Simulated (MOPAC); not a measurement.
# C6H6O2 (SMILES Oc1ccccc1O) at PM6-DH2

Aim: the vertical ionisation energy of C6H6O2 at PM6-DH2, from 2 runs. 

Program for the calculation: MOPAC 23.2.5.

4 further runs of the same task are left out: 4 set aside as unsound or not needed.

## Step 1: The structure to begin with

C6H6O2: 14 atoms, total charge 0, spin state singlet. SMILES: `Oc1ccccc1O`. The shape was relaxed beforehand at PM6-DH2. This is one conformer, not always the lowest.

Bond lengths: O1–C2 1.371 Å, C2–C3 1.396 Å, C3–C4 1.401 Å, C4–C5 1.396 Å, C5–C6 1.403 Å, C2–C7 1.420 Å, C6–C7 1.392 Å, C7–O8 1.382 Å, O1–H9 1.000 Å, C3–H10 1.089 Å, C4–H11 1.090 Å, C5–H12 1.089 Å, C6–H13 1.086 Å, O8–H14 0.987 Å. Some angles: O1–C2–C3 118.0°, O1–C2–C7 122.0°, C3–C2–C7 120.0°, C2–C3–C4 118.8°, C3–C4–C5 121.0°, C4–C5–C6 120.7°, C5–C6–C7 118.5°, C2–C7–C6 121.0°, C2–C7–O8 114.3°, C6–C7–O8 124.7°.

## Step 2: The harmonic vibrations at PM6-DH2

File calc.mop:

```
PM6-DH2 THERMO CHARGE=0 FORCE AUX(PRECISION=6) THREADS=1

Oc1ccccc1O
O      1.002401 +1    -1.092097 +1     1.885820 +1
C      0.549834 +1    -0.414770 +1     0.783243 +1
C      1.465815 +1     0.358060 +1     0.067837 +1
C      1.023379 +1     1.053540 +1    -1.065181 +1
C     -0.308106 +1     0.980453 +1    -1.477905 +1
C     -1.238398 +1     0.208991 +1    -0.765364 +1
C     -0.804095 +1    -0.482324 +1     0.361807 +1
O     -1.611862 +1    -1.263618 +1     1.166351 +1
H      0.258250 +1    -1.620010 +1     2.295200 +1
H      2.502212 +1     0.406448 +1     0.397932 +1
H      1.734249 +1     1.657836 +1    -1.628102 +1
H     -0.634600 +1     1.526487 +1    -2.361418 +1
H     -2.274124 +1     0.158013 +1    -1.088477 +1
H     -2.502166 +1    -1.398968 +1     0.762936 +1
```

Command:

```sh
$ mopac calc.mop
```

calc.out, cut to the lines that bear on the results:

```text
MOPAC v23.2.5
PM6-DH2 CALCULATION RESULTS
[...]
           Empirical Formula: C6 H6 O2  =    14 atoms
      MOLECULAR POINT GROUP   :   C1
[...]
 DIPOLE           X         Y         Z       TOTAL
 POINT-CHG.     2.146    -0.583     0.280     2.241
 HYBRID        -0.429    -1.038     0.032     1.123
 SUM            1.717    -1.620     0.312     2.381
          GRADIENT NORM =   0.13398
[...]
          ZERO POINT ENERGY      61.626 KCAL/MOL
[...]
 FREQUENCY           156.65         C  4 -- C  5         +21.9% (156.4%)      0.0%
[...]
 FREQUENCY           255.98         C  7 -- O  8         +32.2% (164.8%)      0.0%
[...]
 FREQUENCY          2749.33         C  4 -- H 11         +53.0% ( 73.7%)    100.0%
[...]
 FREQUENCY          2755.88         C  5 -- H 12         +44.2% ( 67.1%)    100.0%
[...]
 FREQUENCY          2760.48         C  6 -- H 13         +40.9% ( 64.6%)    100.0%
[...]
 FREQUENCY          2769.55         C  6 -- H 13         +41.2% ( 64.8%)    100.0%
[...]
   TEMP. (K)   PARTITION FUNCTION   H.O.F.    ENTHALPY  HEAT CAPACITY ENTROPY
                                   KCAL/MOL   CAL/MOLE    CAL/K/MOL  CAL/K/MOL
 298.00  VIB.     0.1148D+02                  2623.6793    21.1866    13.6546
         ROT.     0.2752D+06                   888.2803     2.9808    27.8707
         INT.     0.3159D+07                  3511.9596    24.1674    41.5253
         TRA.     0.1117D+28                  1480.4672     4.9680    40.0029
         TOT.                      -63.856    4992.4268    29.1354    81.5282
 200.00  VIB.     0.3027D+01                   953.9225    12.8216     6.9708
         ROT.     0.1513D+06                   596.1613     2.9808    26.6820
[...]
           FORCE CONSTANT IN CARTESIAN COORDINATES (Millidynes/A)
    ATOM   CHEMICAL       X               Y               Z
   NUMBER   SYMBOL  FORCE CONSTANT  FORCE CONSTANT  FORCE CONSTANT
      1       O        6.983280        4.179099        0.319121
      2       C       10.786882       10.795165        1.882940
      3       C       10.134652        9.714153        2.071472
      4       C        9.951591        9.679771        2.197209
      5       C        9.467610       10.125362        2.176216
      6       C       10.229445        9.672715        2.074372
      7       C       11.289832       10.306186        1.798948
      8       O        4.085817        6.744852        0.386878
      9       H        1.626484        2.938398        0.094340
     10       H        1.761965        3.292672        0.360712
[...]
 * JOB ENDED NORMALLY *
[...]
```

Wall time 0.54 s (1 thread of Arm Neoverse N1, shared host).

## Step 3: The doublet cation: the energy at PM6-DH2

File input.mop:

```
1SCF DISP DOUBLET CHARGE=1 PM6-DH2 AUX(PRECISION=6) T=10M THREADS=1
C6H6O2 energy

O 1.002401 1 -1.092097 1 1.885820 1
C 0.549834 1 -0.414770 1 0.783243 1
C 1.465815 1 0.358060 1 0.067837 1
C 1.023379 1 1.053540 1 -1.065181 1
C -0.308106 1 0.980453 1 -1.477905 1
C -1.238398 1 0.208991 1 -0.765364 1
C -0.804095 1 -0.482324 1 0.361807 1
O -1.611862 1 -1.263618 1 1.166351 1
H 0.258250 1 -1.620010 1 2.295200 1
H 2.502212 1 0.406448 1 0.397932 1
H 1.734249 1 1.657836 1 -1.628102 1
H -0.634600 1 1.526487 1 -2.361418 1
H -2.274124 1 0.158013 1 -1.088477 1
H -2.502166 1 -1.398968 1 0.762936 1
```

Command:

```sh
$ mopac input.mop
```

input.out, cut to the lines that bear on the results:

```text
MOPAC v23.2.5
PM6-DH2 CALCULATION RESULTS
[...]
           Empirical Formula: C6 H6 O2  =    14 atoms
      MOLECULAR POINT GROUP   :   C1
[...]
     SCF FIELD WAS ACHIEVED
[...]
                              SUM =        129.93815 KCAL/MOL = FINAL HEAT OF FORMATION
          TOTAL ENERGY            =      -1390.43405 EV
          ELECTRONIC ENERGY       =      -5735.05202 EV
          CORE-CORE REPULSION     =       4344.61797 EV
          COSMO AREA              =        138.64 SQUARE ANGSTROMS
          COSMO VOLUME            =        129.95 CUBIC ANGSTROMS
          IONIZATION POTENTIAL    =         14.970698 EV
          ALPHA SOMO LUMO (EV)    =        -14.971 -5.953
          BETA  SOMO LUMO (EV)    =        -15.156 -7.965
          NO. OF ALPHA ELECTRONS  =         21
          NO. OF BETA  ELECTRONS  =         20
          MOLECULAR WEIGHT        =        110.1122         POINT GROUP:  C1
[...]
              NET ATOMIC CHARGES AND DIPOLE CONTRIBUTIONS
  ATOM NO.   TYPE          CHARGE      No. of ELECS.   s-Pop       p-Pop
    1          O          -0.206866        6.2069     1.83083     4.37603
    2          C           0.266212        3.7338     1.10579     2.62800
    3          C          -0.181181        4.1812     1.11652     3.06466
    4          C          -0.053781        4.0538     1.12278     2.93101
    5          C           0.035578        3.9644     1.12433     2.84009
    6          C          -0.277417        4.2774     1.11429     3.16313
    7          C           0.214759        3.7852     1.10330     2.68194
    8          O          -0.347608        6.3476     1.81751     4.53010
    9          H           0.349005        0.6510     0.65099
   10          H           0.225737        0.7743     0.77426
   11          H           0.203991        0.7960     0.79601
   12          H           0.195299        0.8047     0.80470
[...]
 DIPOLE           X         Y         Z       TOTAL
 POINT-CHG.    -0.709     0.707    -1.754     2.020
 HYBRID        -0.778    -0.690     0.606     1.204
 SUM           -1.488     0.017    -1.148     1.880
[...]
                    (S**2)  =    0.843316
[...]
 * JOB ENDED NORMALLY *
[...]
```

Wall time 0.06 s (1 thread of Arm Neoverse N1, shared host).

## Step 4: Results

Level: PM6-DH2.

```
                                          quantity           value
                 run 2, PM6-DH2: heat of formation  -63.9 kcal/mol
        run 2, PM6-DH2: lowest harmonic wavenumber        157 cm⁻¹
       run 2, PM6-DH2: highest harmonic wavenumber       2770 cm⁻¹
                 run 2, PM6-DH2: zero-point energy    257.8 kJ/mol
                      doublet cation: total energy    -51.09751 Eh
        doublet cation: HOMO energy (over α and β)       -14.97 eV
        doublet cation: LUMO energy (over α and β)        -7.96 eV
                 doublet cation: dispersion energy    -5.02 kJ/mol
                 doublet cation: heat of formation  129.9 kcal/mol
                              doublet cation: ⟨S²⟩           0.843
vertical ionisation energy (to the doublet cation)        8.404 eV
```

In words: Removing an electron at fixed nuclei costs 8.40 eV (811 kJ/mol). All 36 modes (run 2, PM6-DH2) are real, so the shape is a minimum at this level.
